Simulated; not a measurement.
# ScTe3H: one candidate of a structure search, part 2 of 2

Where does this trial cell of ScTe3H go when cell and atoms are let free?

DFT PBE, scalar-relativistic, plane waves, PAW.

### 4 Final relaxation

The end of the coarse run is made exact in the group found at a tolerance of 0.06 Å and reduced to its primitive cell.

The input, input.yaml:

```yaml
crystal:
  lattice:
    - [5.5378181528, 0.0, 0.0]
    - [0.0, 5.5378181528, 0.0]
    - [0.0, 0.0, 5.5378181528]
  atoms:
    - { symbol: Sc, position: [0.5, 0.5, 0.5] }
    - { symbol: Te, position: [0.0, 0.5, 0.5] }
    - { symbol: Te, position: [0.5, 0.0, 0.5] }
    - { symbol: Te, position: [0.5, 0.5, 0.0] }
    - { symbol: H, position: [0.0, 0.0, 0.0] }
basis:
  ecutwfc: 420
kpoints:
  mp_grid: { grid: [8, 8, 8] }
hamiltonian:
  xc: pbe
scf:
  occupations: { method: gaussian, width: 0.1 }
output:
  forces: true
  stress: true
  eigenvalues: true
  write_density: true
  write_potential: true
  elf: true
  volumetric_format: npy
relax:
  adjacent_minimum: "off"
  f_tol: 0.01
  max_steps: 80
  cell: { stress_tol: 0.05 }
```

Launch:

```console
$ dft run input.yaml --threads 1 --pin off --max-ram 2048MiB --backend cpu --events-out ev --progress --plain --runs-dir out
```

The program printed, cut to the lines that bear on the results:

```text
Warning: RAYON_NUM_THREADS=1 ignored (pool sized by the plan → 1); use --threads N
[...]
Pseudopotentials: kind: paw
Pseudopotential: Sc, paw, valence charge 11, recommended cutoff 420 eV (normal), Sc.paw
Pseudopotential: Te, paw, valence charge 16, recommended cutoff 420 eV (normal), Te.paw
Pseudopotential: H, paw, valence charge 1, recommended cutoff 420 eV (normal), H.paw
Functional definition: PBE
[...]
Crystal: 5 atoms, lattice volume = 169.831 Å³
Basis set: ecut = 420 eV, 3287 PW (Γ), exchange–correlation on 80×80×80 points (8 copies of the dense FFT grid, shifted against one another)
Bands: 36, of which v1, the nominal top of the filled ones, is band 30 counted from 1 (29 counted from 0)
Symmetry: 48 space group operations
Space group: Pm-3m (ITA 221), of the structure as read, at distance tolerance 5.5e-5 Å
k-points: 35 of 512
[...]
       -0.004433       0.000000       0.000000
        0.000000      -0.004433      -0.000000
        0.000000      -0.000000      -0.004433
  P = ⅓ Tr σ = -0.0044 GPa (-0.044 kbar)
--- Band table (eV; the first three rows and the last of 35) ---
[...]
--- Relaxed structure (2 steps of the walk, 2 accepted, 1 SCFs on fresh bases) ---
  F+E_penalty+E_count = -23089.80561572 eV   max|allowed force component| = 4.822e-30 eV/Å   (the final SCF, on the basis selected at the relaxed cell)
  cell:  # Å, volume = 169.0386 Å³
    - [5.529195562517332, 1.6049416203226965e-35, -6.419766481290786e-35]
    - [-1.6049416203226965e-35, 5.529195562517332, 1.6049416203226965e-35]
    - [-6.419766481290786e-35, 1.6049416203226965e-35, 5.529195562517332]
  atoms:
    - { symbol: Sc, position: [0.5, 0.5, 0.5] }
    - { symbol: Te, position: [3.470532143358085e-35, 0.5, 0.5] }
    - { symbol: Te, position: [0.5, -2.0287035493533703e-36, 0.5] }
    - { symbol: Te, position: [0.5, 0.5, 1.3041665674414525e-36] }
    - { symbol: H, position: [-9.853702954002077e-36, -7.824999404648708e-36, 5.7962958552953416e-37] }
```

Wall time 38 s (1 thread of Arm Neoverse V2, shared host); peak memory 0.5 GiB.

The steps of the relaxation:

| step | E - E(step 1) (eV/cell) | largest force component (eV/Å) | pressure (GPa) | volume (Å³) |
| --- | --- | --- | --- | --- |
| 1 | 0.0000 | 0.0000 | -0.15 | 169.83 |
| 2 | -0.0005 | 0.0000 | 0.00 | 169.04 |
| 3 | -0.0004 | 0.0000 | 0.00 | 169.04 |

Step 1 is the start. Step 3 repeats the geometry before it on a plane-wave basis chosen anew for that cell, so its energy need not be comparable with the rows above.

|  | before | after | change |
| --- | --- | --- | --- |
| a (Å) | 5.538 | 5.529 | -0.2 % |
| b (Å) | 5.538 | 5.529 | -0.2 % |
| c (Å) | 5.538 | 5.529 | -0.2 % |
| volume (Å³/atom) | 33.97 | 33.81 | -0.5 % |
| shortest distance (Å) | 2.769 | 2.765 | -0.2 % |
| space group (0.01 Å) | Pm-3m | Pm-3m | same |

The run keeps the 48 symmetry operations of the start, so it could not have lowered the symmetry.

Density in a lattice plane of the grid's cell (edges 5.53 and 5.53 Å, at 0.500 of the third edge), which holds Sc and Te.

Ten even steps from ' ' (0.01 e/Å³) to '@' (17.55 e/Å³):
```
                  ..--++##++--..                
                    ..::::::..                  
                                                
                                                
                                                
                                                
                                                
::::..              ....::....              ..::
##++--..            ::------::            ..--++
@@%%==..          ..::======::..          ..==%%
##++--..            ::------::            ..--++
::::..              ....::....              ..::
                                                
                                                
                                                
                                                
                                                
                    ..::::::..                  
                  ..--++##++--..                
                  ..==%%@@%%==..                
```
Columns run along the first of these edges and rows up along the second, over one cell in 24 and 20 even steps from the bottom left corner. Atoms in the plane (fractional): Sc at (0.50, 0.50), Te at (0.00, 0.50), Te at (0.50, 0.00).

ELF in the same plane.

Values, 12 rows by 12 columns:
```
0.03 0.05 0.21 0.62 0.55 0.30 0.10 0.30 0.55 0.62 0.21 0.05
0.30 0.21 0.16 0.40 0.67 0.61 0.56 0.61 0.67 0.40 0.16 0.21
0.65 0.62 0.40 0.23 0.39 0.54 0.55 0.54 0.39 0.23 0.40 0.62
0.49 0.55 0.67 0.39 0.09 0.18 0.35 0.18 0.09 0.39 0.67 0.55
0.10 0.30 0.61 0.54 0.18 0.69 0.64 0.69 0.18 0.54 0.61 0.30
0.34 0.10 0.56 0.55 0.35 0.64 0.00 0.64 0.35 0.55 0.56 0.10
0.10 0.30 0.61 0.54 0.18 0.69 0.64 0.69 0.18 0.54 0.61 0.30
0.49 0.55 0.67 0.39 0.09 0.18 0.35 0.18 0.09 0.39 0.67 0.55
0.65 0.62 0.40 0.23 0.39 0.54 0.55 0.54 0.39 0.23 0.40 0.62
0.30 0.21 0.16 0.40 0.67 0.61 0.56 0.61 0.67 0.40 0.16 0.21
0.03 0.05 0.21 0.62 0.55 0.30 0.10 0.30 0.55 0.62 0.21 0.05
0.01 0.03 0.30 0.65 0.49 0.10 0.34 0.10 0.49 0.65 0.30 0.03
```
Columns run along the first of these edges and rows up along the second, over one cell in 12 and 12 even steps from the bottom left corner. Atoms in the plane (fractional): Sc at (0.50, 0.50), Te at (0.00, 0.50), Te at (0.50, 0.00).

Both are smooth fields of the valence electrons: close to the nuclei they are not physical.

Maxima of ELF outside the ion cores: 1.00 at H; 0.72 on the Te–Sc line, 1.3 Å from Te; 0.65 beside Te, off the lines to its neighbours, 1.4 Å from Te.

### 5 Results

The summary covers parts 1 to 2. Changes of volume or cell count from the first structure of part 1.

| quantity | value |
| --- | --- |
| symmetry at the end (tolerance 0.05 Å) | space group Pm-3m (No. 221) |
| conventional cell | a = 5.529 Å, b = 5.529 Å, c = 5.529 Å, α = 90.00°, β = 90.00°, γ = 90.00° |
| volume | 33.81 Å³/atom |
| energy over the elements (uncorrected; H, N, O, F and Cl as molecules) | +0.35 eV/atom |
| gap on the mesh | none (metal) |

The space group Pm-3m (No. 221) is kept, and the volume per atom grows by 60.7 % from the first guess. The formation energy is positive, so the separate elements lie lower. No finished test with a distortion of lower symmetry is shown, so the end may be a saddle point. Spin-orbit coupling is left out for Te.
